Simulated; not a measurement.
**ScSF: a trial structure relaxed**

Aim: relax a trial structure of ScSF and see where it ends, then test the end with a random kick.

Computed with an electronic-structure code (DFT PBE+D3(BJ), scalar-relativistic, plane waves, PAW, unless a step's input says otherwise).

### 1 The system as given

The structure is trigonal, space group R3m (No. 160). The conventional cell has a = 3.397 Å, b = 3.397 Å, c = 16.547 Å, α = 90.00°, β = 90.00°, γ = 120.00°. Sc (site symmetry 3m) is surrounded by 3 F at 2.09 Å and 1 S at 2.57 Å. S (site symmetry 3m) has 1 Sc at 2.57 Å as nearest neighbours. F (site symmetry 3m) is surrounded by 3 Sc at 2.09 Å.

Coordinates:

```xyz
3
Lattice="1.6985 0.9806 5.5156 -1.6985 0.9806 5.5156 0.0000 -1.9613 5.5156" Properties=species:S:1:pos:R:3 pbc="T T T"
Sc    0.0000    0.0000   13.9764
S     0.0000    0.0000    0.0000
F     0.0000    0.0000    7.7517
```

The cell is invented: close-packed anion layers stacked AB|C, with sites between them filled layer by layer (R3m, No. 160). Its size is a rough estimate.

### 2 Probe: one point on a coarse mesh

Contents of input.yaml:

```yaml
crystal:
  lattice:
    - [1.6985, 0.98062943, 5.5156335]
    - [-1.6985, 0.98062943, 5.5156335]
    - [0.0, -1.96125886, 5.5156335]
  atoms:
    - { symbol: Sc, position: [0.84465369, 0.84465369, 0.84465369] }
    - { symbol: S, position: [0.0, 0.0, 0.0] }
    - { symbol: F, position: [0.46846849, 0.46846849, 0.46846849] }
basis:
  ecutwfc: 420
kpoints:
  mp_grid: { grid: [6, 6, 6] }
hamiltonian:
  xc: pbe
  dispersion: d3bj
scf:
  occupations: { method: gaussian, width: 0.1 }
  lower_state_search: "off"
output:
  forces: true
  stress: true
  eigenvalues: true
```

Command:

```sh
> dft run input.yaml --threads 1 --pin off --max-ram 2560MiB --backend cpu --events-out ev --progress --plain --runs-dir out
```

The program printed, cut to the lines that bear on the results:

```text
[...]
SCF converged after 8 iterations
Free energy (F): -3848.796138 eV
[...]
E sigma→0 (E₀):  -3848.782186 eV
Entropy (-TS):   -0.027903 eV (-9.301 meV/atom)
Fermi energy:    7.400053 eV
[...]
--- Forces (eV/Å), atoms counted from 1 ---
  atom   1  Sc    -0.00000000     0.00000000     1.01441118
  atom   2  S      0.00000000    -0.00000000    -2.21620078
  atom   3  F     -0.00000000     0.00000000     1.20181231
[...]
--- Stress (GPa, compression-positive) ---
        7.222533       0.000000       0.000000
       -0.000000       7.222533      -0.000000
        0.000000      -0.000000     -21.948532
  P = ⅓ Tr σ = -2.5012 GPa (-25.012 kbar)
--- Band table (eV; the first three rows and the last of 32) ---
  k-point 0: bands = ["-43.4908", "-22.2154", "-22.0670", "-22.0670", "-19.2246", "-4.9352", "-1.3344", "-1.3344", "-0.8802", "4.5508", "7.3547", "7.7634", "7.7634", "8.9879", "8.9879", "9.4808"]
[...]
```

Run time: 2.1 s. Hardware: 1 thread of Arm Neoverse V2, shared host; peak memory 0.33 GiB.

From the probe: pressure -2.5 GPa, largest force 2.22 eV/Å, gap on this mesh none (metal). A cheap, loose relaxation comes first.

### 3 Spin check on a coarse mesh

input.yaml, as its differences from that of step 2:

```diff
@@ -8,3 +8,3 @@
     - { symbol: S, position: [0.0, 0.0, 0.0] }
-    - { symbol: F, position: [0.46846849, 0.46846849, 0.46846849] }
+    - { symbol: F, position: [0.46846849, 0.46846849, 0.46846849], spin: 1.0 }
 basis:
@@ -23 +23,4 @@
   eigenvalues: true
+  populations: true
+magnetization:
+  spin_polarized: true
```

Command:

```sh
> dft run input.yaml --threads 1 --pin off --max-ram 2560MiB --backend cpu --events-out ev --progress --plain --runs-dir out
```

The program printed, cut to the lines that bear on the results:

```text
[...]
SCF converged after 20 iterations
Magnetization: -0.4983 μB (11.7508 up, 12.2492 down)
Absolute magnetization: 0.7296 μB (∫|ρ↑−ρ↓|, with the PAW one-centre terms)
Spin contamination: 0.0868 ħ² per cell (⟨S²⟩ above its minimum at these occupations)
Per-site moments (μB) at R_I (Å): [(-0.24900070181855302, 0.8602687562131153), (0.08971390695046388, 1.060331223027514), (-0.016424297390976384, 0.8602687562131153)]
[...]
--- Band table (eV; the first three rows and the last of 64) ---
  k-point 0 ↑: bands = ["-43.2931", "-22.1084", "-21.8147", "-21.8147", "-19.1204", "-5.0624", "-1.2058", "-1.2058", "-0.7795", "4.5050", "7.6908", "7.6908", "7.9594", "9.1479", "9.1479", "9.5953", "10.4385"]
[...]
--- Löwdin populations: 3 sites ---
  site symbol       q [e]    m [muB]
     0     Sc     10.0599    -0.5627
     1      S      6.4125     0.1291
     2      F      7.4029    -0.0152
  spilling = 0.005198 (of n_electrons = 24.000000)
```

It took 9.9 s on 1 thread of Arm Neoverse V2, shared host; peak memory 0.35 GiB.

By site:

```csv
atom,moment in the atom's sphere (μB),Löwdin electrons
Sc1,-0.25,10.06
S2,0.09,6.41
F3,-0.02,7.40
```

The same cell is solved with trial moments on F. The largest site moment that stays is 0.25 μB and the cell's total 0.50 μB. The workflow keeps spin only above 0.25 μB on a site, so the next run goes without spin, although a moment survived, so a magnetic state may lie a little lower.

### 4 Rough relaxation on the coarse mesh

input.yaml, as its differences from that of step 3:

```diff
@@ -8,3 +8,3 @@
     - { symbol: S, position: [0.0, 0.0, 0.0] }
-    - { symbol: F, position: [0.46846849, 0.46846849, 0.46846849], spin: 1.0 }
+    - { symbol: F, position: [0.46846849, 0.46846849, 0.46846849] }
 basis:
@@ -23,4 +23,6 @@
   eigenvalues: true
-  populations: true
-magnetization:
-  spin_polarized: true
+relax:
+  adjacent_minimum: "off"
+  f_tol: 0.04
+  max_steps: 70
+  cell: { stress_tol: 0.4 }
```

Command:

```sh
> dft run input.yaml --threads 1 --pin off --max-ram 2560MiB --backend cpu --events-out ev --progress --plain --runs-dir out
```

The program printed:

```text
Warning: RAYON_NUM_THREADS=1 ignored (pool sized by the plan → 1); use --threads N
basis.fft_grid_basis auto: the FFT boxes are laid along the combinations [[1, 0, -1], [0, 1, -1], [0, 0, 1]] of the cell's own vectors, 3.397, 3.397 and 5.854 Å long. The dense box has 24×24×40 points. Along the cell's own vectors, as sized, it would have 40×40×40, 2.78 times as many. Of the 6 symmetry operations that the crystal satisfies within crystal.symmetry.tolerance (time reversal apart; of a slab, those that keep its plane) the dense box along the cell's own vectors carries 6, and the one as laid loses 4 of those. basis.fft_grid_basis: typed keeps the cell's own vectors: state it where this run's energies or levels are differenced outside the engine with another run's, or held beside a run that keeps those vectors.
Engine: dft, aarch64-unknown-linux-gnu
Pseudopotentials: kind: paw
Pseudopotential: Sc, paw, valence charge 11, recommended cutoff 420 eV (normal), Sc.paw
Pseudopotential: S, paw, valence charge 6, recommended cutoff 420 eV (normal), S.paw
Pseudopotential: F, paw, valence charge 7, recommended cutoff 420 eV (normal), F.paw
Functional definition: PBE
  parameter kappa = 0.804
  parameter beta = 0.06672455060314922
  exchange = pbe_x(kappa = kappa, mu = beta*pi^2/3)
  correlation = pbe_c(beta = beta)
Crystal: 3 atoms, lattice volume = 55.121 Å³
Basis set: ecut = 420 eV, 1081 PW (Γ), FFT grids on a1−a3, a2−a3, a3, exchange–correlation on 48×48×80 points (8 copies of the dense FFT grid, shifted against one another)
Bands: 16, of which v1, the nominal top of the filled ones, is band 12 counted from 1 (11 counted from 0)
Symmetry: 6 space group operations
Space group: R3m (ITA 160), of the structure as read, at distance tolerance 3.8e-5 Å
k-points: 32 of 216 (time reversal used)
Non-local potential: Sc, projectors of the file, l = 0: 3, l = 1: 2, l = 2: 3, l = 3: 1
Non-local potential: S, projectors of the file, l = 0: 2, l = 1: 2, l = 2: 2
Non-local potential: F, projectors of the file, l = 0: 2, l = 1: 2, l = 2: 1
PAW form: soft (Blöchl's): semilocal exchange-correlation on the pseudo side does not see the compensation charge
PAW one-centre angular grid: Sc, 590 points (default); XC on 64 Gauss nodes
PAW one-centre angular grid: S, 110 points (default); XC on 64 Gauss nodes
PAW one-centre angular grid: F, 110 points (default); XC on 64 Gauss nodes
Initial density: superposition of atomic densities (neutral atoms: chi_scale 0, normalization atom), corrected by the library's trained network
Initial wavefunctions: pseudopotential atomic-orbital guess
Functional: x = pbe(κ = 0.804, μ = 0.2195149727645171), c = pbe(β = 0.06672455060314922)
SCF iter   1: F=—  HF=-3848.815361 eV  |F-HF|=—  |Δ(HF+E_count)|=         —  Δρ=1.38e-2  dr2=3.24e-1  ethr=1.77e-3  ⟨swp⟩=5.0  Hψ=2300  notcnv=0
preconditioner: auto → Kerker (q_TF=auto, 2.375 Å⁻¹)  [metal: Δε(μ)=0.021 eV  Ē_g=7.302 eV  σ=0.100 eV  W_gap=0.11  n_scr=16 (ndim 8)  ℏωp=18.7 eV  f_vac=0.000  D(μ)=6.37/eV (n_scr^D=98)]
SCF iter   2: F=—  HF=-3848.798965 eV  |F-HF|=—  |Δ(HF+E_count)|=   1.64e-2  Δρ=5.12e-3  dr2=5.14e-2  ethr=1.35e-3  ⟨swp⟩=1.0  Hψ=768  notcnv=0
SCF iter   3: F=—  HF=-3848.796081 eV  |F-HF|=—  |Δ(HF+E_count)|=   2.88e-3  Δρ=1.29e-3  dr2=1.96e-3  ethr=2.14e-4  ⟨swp⟩=1.0  Hψ=509  notcnv=0
SCF iter   4: F=—  HF=-3848.796057 eV  |F-HF|=—  |Δ(HF+E_count)|=   2.38e-5  Δρ=5.24e-4  dr2=2.39e-4  ethr=8.16e-6  ⟨swp⟩=2.0  Hψ=627  notcnv=0
SCF iter   5: F=—  HF=-3848.796052 eV  |F-HF|=—  |Δ(HF+E_count)|=   4.38e-6  Δρ=1.87e-4  dr2=6.09e-5  ethr=9.94e-7  ⟨swp⟩=1.4  Hψ=530  notcnv=0
SCF iter   6: F=—  HF=-3848.796138 eV  |F-HF|=—  |Δ(HF+E_count)|=   8.56e-5  Δρ=5.39e-5  dr2=2.04e-6  ethr=2.54e-7  ⟨swp⟩=1.0  Hψ=509  notcnv=0
SCF iter   7: F=—  HF=-3848.796138 eV  |F-HF|=—  |Δ(HF+E_count)|=   7.35e-8  Δρ=1.57e-5  dr2=2.33e-7  ethr=8.52e-9  ⟨swp⟩=2.3  Hψ=733  notcnv=0
SCF iter   8: F=-3848.796138 eV  HF=-3848.796138 eV  |F-HF|=6.37e-9  |Δ(HF+E_count)|=   1.78e-8  Δρ=3.76e-6  dr2=1.52e-8  ethr=4.17e-10  ⟨swp⟩=4.3  Hψ=1671  notcnv=0
SCF 1 converged in 8 iterations: F = -3848.796138 eV  dr2 = 1.52e-8
relax step   1: F+E_penalty+E_count = -3848.79613788 eV  Δ(F+E_penalty+E_count) = +0.000e0 eV  max|allowed force component| = 2.216e0 eV/Å  Δτ_max = 0.0000 Å  P = -2.501 GPa  Ω = 55.121 Å³  (8 SCF iters, dr2 threshold 1.00e-7 eV, accepted)
Crystal: 3 atoms, lattice volume = 55.429 Å³
Basis set: ecut = 420 eV, 1079 PW (Γ), FFT grids on a1−a3, a2−a3, a3, exchange–correlation on 48×48×80 points (8 copies of the dense FFT grid, shifted against one another)
Initial density: handed on by an earlier stage of this run
Initial wavefunctions: those handed on with the density
SCF iter   1: F=—  HF=-3849.983667 eV  |F-HF|=—  |Δ(HF+E_count)|=         —  Δρ=3.14e-2  dr2=1.12e0  ethr=3.10e-3  ⟨swp⟩=6.8  Hψ=3029  notcnv=0
preconditioner: auto → none  [insulator: Δε(μ)=0.549 eV  Ē_g=7.902 eV  σ=0.100 eV  W_gap=1.00  n_scr=14 (ndim 8)  ℏωp=18.7 eV  f_vac=0.000  D(μ)=0.00/eV (n_scr^D=0)  ε∞_Penn≈6.6]
SCF iter   2: F=—  HF=-3849.736711 eV  |F-HF|=—  |Δ(HF+E_count)|=   2.47e-1  Δρ=1.06e-2  dr2=7.97e-2  ethr=3.10e-3  ⟨swp⟩=2.1  Hψ=918  notcnv=0
SCF iter   3: F=—  HF=-3849.724210 eV  |F-HF|=—  |Δ(HF+E_count)|=   1.25e-2  Δρ=2.61e-3  dr2=6.18e-3  ethr=3.32e-4  ⟨swp⟩=2.5  Hψ=915  notcnv=0
SCF iter   4: F=—  HF=-3849.724234 eV  |F-HF|=—  |Δ(HF+E_count)|=   2.41e-5  Δρ=1.32e-3  dr2=1.95e-3  ethr=2.58e-5  ⟨swp⟩=2.4  Hψ=784  notcnv=0
SCF iter   5: F=—  HF=-3849.723997 eV  |F-HF|=—  |Δ(HF+E_count)|=   2.37e-4  Δρ=6.08e-4  dr2=3.64e-4  ethr=8.12e-6  ⟨swp⟩=2.0  Hψ=604  notcnv=0
SCF iter   6: F=—  HF=-3849.723993 eV  |F-HF|=—  |Δ(HF+E_count)|=   4.32e-6  Δρ=1.38e-4  dr2=1.81e-5  ethr=1.52e-6  ⟨swp⟩=1.5  Hψ=531  notcnv=0
SCF iter   7: F=—  HF=-3849.724010 eV  |F-HF|=—  |Δ(HF+E_count)|=   1.71e-5  Δρ=1.57e-5  dr2=1.33e-7  ethr=1.25e-9  ⟨swp⟩=4.0  Hψ=2618  notcnv=0
SCF iter   8: F=-3849.724010 eV  HF=-3849.724010 eV  |F-HF|=3.04e-9  |Δ(HF+E_count)|=   7.23e-8  Δρ=4.05e-6  dr2=9.06e-9  ethr=5.54e-10  ⟨swp⟩=2.0  Hψ=1754  notcnv=0
SCF 2 converged in 8 iterations: F = -3849.724010 eV  dr2 = 9.06e-9
relax step   2: F+E_penalty+E_count = -3849.72401025 eV  Δ(F+E_penalty+E_count) = -9.279e-1 eV  max|allowed force component| = 1.014e0 eV/Å  Δτ_max = 0.1539 Å  P = +0.566 GPa  Ω = 55.429 Å³  energy of the carried Pulay correction = -4.323e-4 eV  (8 SCF iters, dr2 threshold 3.00e-7 eV, accepted)
Crystal: 3 atoms, lattice volume = 55.260 Å³
Basis set: ecut = 420 eV, 1043 PW (Γ), FFT grids on a1−a3, a2−a3, a3, exchange–correlation on 48×48×80 points (8 copies of the dense FFT grid, shifted against one another)
iter 1 solved again at ethr=4.08e-4 eV; its pass at ethr=3.10e-3 eV (dr2=9.80e-2 eV) is discarded
SCF iter   1: F=—  HF=-3850.112305 eV  |F-HF|=—  |Δ(HF+E_count)|=         —  Δρ=1.39e-2  dr2=9.85e-2  ethr=4.08e-4  ⟨swp⟩=1.0  Hψ=3737  notcnv=0
preconditioner: auto → none  [insulator: Δε(μ)=0.948 eV  Ē_g=7.989 eV  σ=0.100 eV  W_gap=1.00  n_scr=14 (ndim 8)  ℏωp=18.7 eV  f_vac=0.000  D(μ)=0.00/eV (n_scr^D=0)  ε∞_Penn≈6.5]
SCF iter   2: F=—  HF=-3850.077100 eV  |F-HF|=—  |Δ(HF+E_count)|=   3.52e-2  Δρ=4.43e-3  dr2=1.05e-2  ethr=4.08e-4  ⟨swp⟩=2.0  Hψ=863  notcnv=0
SCF iter   3: F=—  HF=-3850.075157 eV  |F-HF|=—  |Δ(HF+E_count)|=   1.94e-3  Δρ=1.30e-3  dr2=1.07e-3  ethr=4.38e-5  ⟨swp⟩=2.0  Hψ=713  notcnv=0
SCF iter   4: F=—  HF=-3850.075003 eV  |F-HF|=—  |Δ(HF+E_count)|=   1.54e-4  Δρ=5.48e-4  dr2=1.21e-4  ethr=4.47e-6  ⟨swp⟩=2.1  Hψ=773  notcnv=0
SCF iter   5: F=—  HF=-3850.075038 eV  |F-HF|=—  |Δ(HF+E_count)|=   3.43e-5  Δρ=1.26e-4  dr2=4.46e-6  ethr=5.05e-7  ⟨swp⟩=2.1  Hψ=619  notcnv=0
SCF iter   6: F=-3850.075041 eV  HF=-3850.075040 eV  |F-HF|=8.62e-8  |Δ(HF+E_count)|=   2.82e-6  Δρ=1.89e-5  dr2=9.12e-8  ethr=1.25e-9  ⟨swp⟩=3.0  Hψ=2117  notcnv=0
the search or the solves at the SCF's close seem to have found levels that the self-consistency loop had missed (the run counts 1). By its estimate they hold under 1e-12 electrons; where the run keeps them, the occupations were computed again with them
SCF 3 converged in 6 iterations: F = -3850.075041 eV  dr2 = 9.12e-8
relax step   3: F+E_penalty+E_count = -3850.07504054 eV  Δ(F+E_penalty+E_count) = -3.510e-1 eV  max|allowed force component| = 2.392e0 eV/Å  Δτ_max = 0.0684 Å  P = +4.392 GPa  Ω = 55.260 Å³  energy of the carried Pulay correction = -1.960e-4 eV  (6 SCF iters, dr2 threshold 3.00e-7 eV, accepted)
[... from here on, the SCF cycles and remarks between the steps are left out ...]
relax step   4: F+E_penalty+E_count = -3850.57308777 eV  Δ(F+E_penalty+E_count) = -4.980e-1 eV  max|allowed force component| = 2.069e0 eV/Å  Δτ_max = 0.1276 Å  P = -0.556 GPa  Ω = 55.173 Å³  energy of the carried Pulay correction = -7.370e-5 eV  (6 SCF iters, dr2 threshold 3.00e-7 eV, accepted)
relax step   5: F+E_penalty+E_count = -3851.07671275 eV  Δ(F+E_penalty+E_count) = -5.036e-1 eV  max|allowed force component| = 2.204e0 eV/Å  Δτ_max = 0.1439 Å  P = -2.396 GPa  Ω = 53.195 Å³  energy of the carried Pulay correction = +2.759e-3 eV  (6 SCF iters, dr2 threshold 3.00e-7 eV, accepted)
relax step   6: F+E_penalty+E_count = -3851.56188466 eV  Δ(F+E_penalty+E_count) = -4.852e-1 eV  max|allowed force component| = 2.525e0 eV/Å  Δτ_max = 0.1499 Å  P = -1.405 GPa  Ω = 50.576 Å³  energy of the carried Pulay correction = +6.672e-3 eV  (8 SCF iters, dr2 threshold 3.00e-7 eV, accepted)
relax step   7: F+E_penalty+E_count = -3852.00634289 eV  Δ(F+E_penalty+E_count) = -4.445e-1 eV  max|allowed force component| = 1.589e0 eV/Å  Δτ_max = 0.1948 Å  P = +0.589 GPa  Ω = 48.132 Å³  energy of the carried Pulay correction = +1.050e-2 eV  (8 SCF iters, dr2 threshold 3.00e-7 eV, accepted)
relax step   8: F+E_penalty+E_count = -3852.19560476 eV  Δ(F+E_penalty+E_count) = -1.893e-1 eV  max|allowed force component| = 2.981e-1 eV/Å  Δτ_max = 0.1907 Å  P = +0.783 GPa  Ω = 47.778 Å³  energy of the carried Pulay correction = +1.107e-2 eV  (7 SCF iters, dr2 threshold 3.00e-7 eV, accepted)
relax step   9: F+E_penalty+E_count = -3852.21266050 eV  Δ(F+E_penalty+E_count) = -1.706e-2 eV  max|allowed force component| = 9.828e-2 eV/Å  Δτ_max = 0.0580 Å  P = +0.098 GPa  Ω = 47.780 Å³  energy of the carried Pulay correction = +1.107e-2 eV  (7 SCF iters, dr2 threshold 3.00e-7 eV, accepted)
relax step  10: F+E_penalty+E_count = -3852.21460731 eV  Δ(F+E_penalty+E_count) = -1.947e-3 eV  max|allowed force component| = 2.134e-2 eV/Å  Δτ_max = 0.0144 Å  P = -0.001 GPa  Ω = 47.896 Å³  energy of the carried Pulay correction = +1.088e-2 eV  (6 SCF iters, dr2 threshold 3.00e-7 eV, accepted)
relax step  11: F+E_penalty+E_count = -3852.22838013 eV  Δ(F+E_penalty+E_count) = -1.377e-2 eV  max|allowed force component| = 2.218e-2 eV/Å  Δτ_max = 0.0000 Å  P = +0.410 GPa  Ω = 47.896 Å³  stress off target by 5.99e-1 GPa  SCF on the basis re-selected at this cell (its energy is not comparable with the rows above)  (7 SCF iters)
relax step  12: F+E_penalty+E_count = -3852.22879929 eV  Δ(F+E_penalty+E_count) = -4.192e-4 eV  max|allowed force component| = 9.718e-3 eV/Å  Δτ_max = 0.0084 Å  P = +0.029 GPa  Ω = 48.108 Å³  energy of the carried Pulay correction = -3.065e-4 eV  (6 SCF iters, dr2 threshold 3.00e-7 eV, accepted)
iter 1 solved again at ethr=7.64e-8 eV; its pass at ethr=3.10e-3 eV (dr2=1.83e-5 eV) is discarded
SCF iter   1: F=—  HF=-3852.229148 eV  |F-HF|=—  |Δ(HF+E_count)|=         —  Δρ=5.04e-5  dr2=2.70e-7  ethr=7.64e-8  ⟨swp⟩=3.0  Hψ=3851  notcnv=0
preconditioner: auto → none  [insulator: Δε(μ)=2.542 eV  Ē_g=7.988 eV  σ=0.100 eV  W_gap=1.00  n_scr=14 (ndim 8)  ℏωp=20.0 eV  f_vac=0.026  D(μ)=0.00/eV (n_scr^D=0)  ε∞_Penn≈7.3]
SCF iter   2: F=—  HF=-3852.229153 eV  |F-HF|=—  |Δ(HF+E_count)|=   5.51e-6  Δρ=2.72e-5  dr2=1.86e-7  ethr=1.13e-9  ⟨swp⟩=2.0  Hψ=896  notcnv=0
SCF iter   3: F=—  HF=-3852.229154 eV  |F-HF|=—  |Δ(HF+E_count)|=   3.48e-7  Δρ=1.60e-5  dr2=1.44e-8  ethr=7.75e-10  ⟨swp⟩=2.0  Hψ=714  notcnv=0
SCF iter   4: F=-3852.229154 eV  HF=-3852.229154 eV  |F-HF|=8.73e-9  |Δ(HF+E_count)|=   4.64e-7  Δρ=2.48e-6  dr2=7.66e-10  ethr=8.00e-12  ⟨swp⟩=3.0  Hψ=2050  notcnv=0
SCF 13 converged in 4 iterations: F = -3852.229154 eV  dr2 = 7.66e-10
relax step  13: F+E_penalty+E_count = -3852.22915406 eV  Δ(F+E_penalty+E_count) = -3.548e-4 eV  max|allowed force component| = 9.632e-3 eV/Å  Δτ_max = 0.0000 Å  P = +0.044 GPa  Ω = 48.108 Å³  stress off target by 1.03e-1 GPa  SCF on the basis re-selected at this cell (its energy is not comparable with the rows above)  (4 SCF iters)
basis re-selected at this cell: Δ(F+E_penalty+E_count) = -3.548e-4 eV, ΔP = +0.015 GPa vs the last step (what re-selecting the basis moved, of the pressure what is left beyond the Pulay correction that the steps carried, after the strain that the cell walked since its last selection, with what the two solves' SCF thresholds leave and, on support functions, any second-order correction that the steps lacked; it is no measure of the basis error at this ecutwfc). This SCF's stress stands 1.03e-1 GPa from its target on what of the cell is left free (relax.cell.stress_tol is 4.00e-1 GPa) and its largest allowed force component is 9.63e-3 eV/Å (relax.f_tol is 4.00e-2 eV/Å): within both
SCF converged after 4 iterations
Free energy (F): -3852.229154 eV
Harris-Foulkes:  -3852.229154 eV  (|F-HF|=8.73e-9)
Internal energy: -3852.229154 eV  (E = F + TS)
E sigma→0 (E₀):  -3852.229154 eV
Fermi energy:    8.458892 eV
--- Per-component energies (eV) ---
  E_band       = -198.114236
  E_kinetic    = 577.005721
  E_local      = -1630.745031  (includes V_loc(G=0)·N_el)
  E_nonlocal   = 180.969627
  E_hartree    = 590.808870
  E_xc         = -283.615512
  E_vxc        = -321.997971  (∫ρ·V_xc dr)
  E_paw        = -1755.026328  (= ΣΔE_a)
  E_vpaw       = -184.966122  (= ΣTr[D̂ρ^β])
  E_aug_tail   = 0.002063  (compensation charges beyond the density's cutoff)
  E_ewald      = -1530.828252
  E_disp       = -0.800313  (pairwise vdW)
  E_smearing   = -0.000000  (= −TS)
  E_closure    = -0.000000  (closes the sum)
  Σ components = -3852.229154   (vs F -3852.229154, Δ=0.00e0)
--- Forces (eV/Å), atoms counted from 1 ---
  atom   1  Sc     0.00000000     0.00000000    -0.00866080
  atom   2  S     -0.00000000    -0.00000000    -0.00096672
  atom   3  F     -0.00000000    -0.00000000     0.00963398
  max |Σ_I F_I| component: 6.46e-6 eV/Å
--- Stress (GPa, compression-positive) ---
        0.102581       0.000000      -0.000000
        0.000000       0.102581      -0.000000
       -0.000000      -0.000000      -0.071883
  P = ⅓ Tr σ = 0.0444 GPa (0.444 kbar)
--- Band table (eV; the first three rows and the last of 32) ---
  k-point 0: bands = ["-41.8304", "-20.4030", "-20.4030", "-20.3983", "-16.1569", "-4.0671", "1.6479", "1.6479", "1.9828", "6.2589", "7.1867", "7.1867", "10.2189", "10.2189", "11.6472", "12.6088"]
  k-point 1: bands = ["-41.8272", "-20.4908", "-20.4111", "-20.3807", "-16.0818", "-3.9807", "1.6941", "1.7421", "2.1644", "5.9623", "6.5578", "6.8723", "10.2147", "10.5052", "11.3960", "12.2984"]
  k-point 2: bands = ["-41.8208", "-20.6360", "-20.4273", "-20.3667", "-15.9446", "-3.7499", "1.7615", "1.9322", "2.5112", "5.0940", "5.8576", "6.4052", "10.0917", "10.8060", "11.1617", "12.0098"]
  k-point 31: bands = ["-41.8298", "-20.4216", "-20.4040", "-20.4040", "-16.1405", "-4.0346", "1.6998", "1.6998", "2.9893", "4.7663", "7.1839", "7.1839", "9.7605", "10.1249", "10.1249", "12.2711"]
--- Relaxed structure (11 steps of the walk, 11 accepted, 2 SCFs on fresh bases) ---
  F+E_penalty+E_count = -3852.22915406 eV   max|allowed force component| = 9.632e-3 eV/Å   (the final SCF, on the basis selected at the relaxed cell)
  cell:  # Å, volume = 48.1083 Å³
    - [1.834952457919802, 1.0594102955301632, 4.124583263707448]
    - [-1.834952457919802, 1.0594102955301632, 4.124583263707448]
    - [2.9249893110339626e-17, -2.118820591060326, 4.124583263707448]
  atoms:
    - { symbol: Sc, position: [0.7945831606446396, 0.7945831606446395, 0.7945831606446396] }
    - { symbol: S, position: [0.011131642380006593, 0.011131642380006596, 0.011131642380006593] }
    - { symbol: F, position: [0.5074073769753539, 0.5074073769753539, 0.507407376975354] }
```

Wall time 36 s (1 thread of Arm Neoverse V2, shared host); peak memory 0.35 GiB.

Relaxation path:

| step | E - E(step 1) (eV/cell) | largest force component (eV/Å) | pressure (GPa) | volume (Å³) |
| --- | --- | --- | --- | --- |
| 1 | 0.0000 | 2.2162 | -2.50 | 55.12 |
| 2 | -0.9279 | 1.0136 | 0.57 | 55.43 |
| 3 | -1.2789 | 2.3917 | 4.39 | 55.26 |
| 4 | -1.7769 | 2.0690 | -0.56 | 55.17 |
| 5 | -2.2806 | 2.2039 | -2.40 | 53.19 |
| 6 | -2.7657 | 2.5251 | -1.41 | 50.58 |
| 7 | -3.2102 | 1.5886 | 0.59 | 48.13 |
| 8 | -3.3995 | 0.2981 | 0.78 | 47.78 |
| 9 | -3.4165 | 0.0983 | 0.10 | 47.78 |
| 10 | -3.4185 | 0.0213 | 0.00 | 47.90 |
| 11 | -3.4322 | 0.0222 | 0.41 | 47.90 |
| 12 | -3.4327 | 0.0097 | 0.03 | 48.11 |
| 13 | -3.4330 | 0.0096 | 0.04 | 48.11 |

Step 1 is the start. Steps 11, 13 each repeat the geometry before them on a plane-wave basis chosen anew, so the energy can jump there without any move.

Lengths and angles in the start's conventional setting:

|  | before | after | change |
| --- | --- | --- | --- |
| a (Å) | 3.397 | 3.670 | +8.0 % |
| b (Å) | 3.397 | 3.670 | +8.0 % |
| c (Å) | 16.547 | 12.374 | -25.2 % |
| volume (Å³/atom) | 18.37 | 16.04 | -12.7 % |
| shortest distance (Å) | 2.086 | 2.194 | +5.2 % |
| space group (0.01 Å) | R3m | R3m | same |

Forces and stress were held to the start's 6 operations: a distortion of lower symmetry was not tested.

(Part 1 of 3 ends here.)
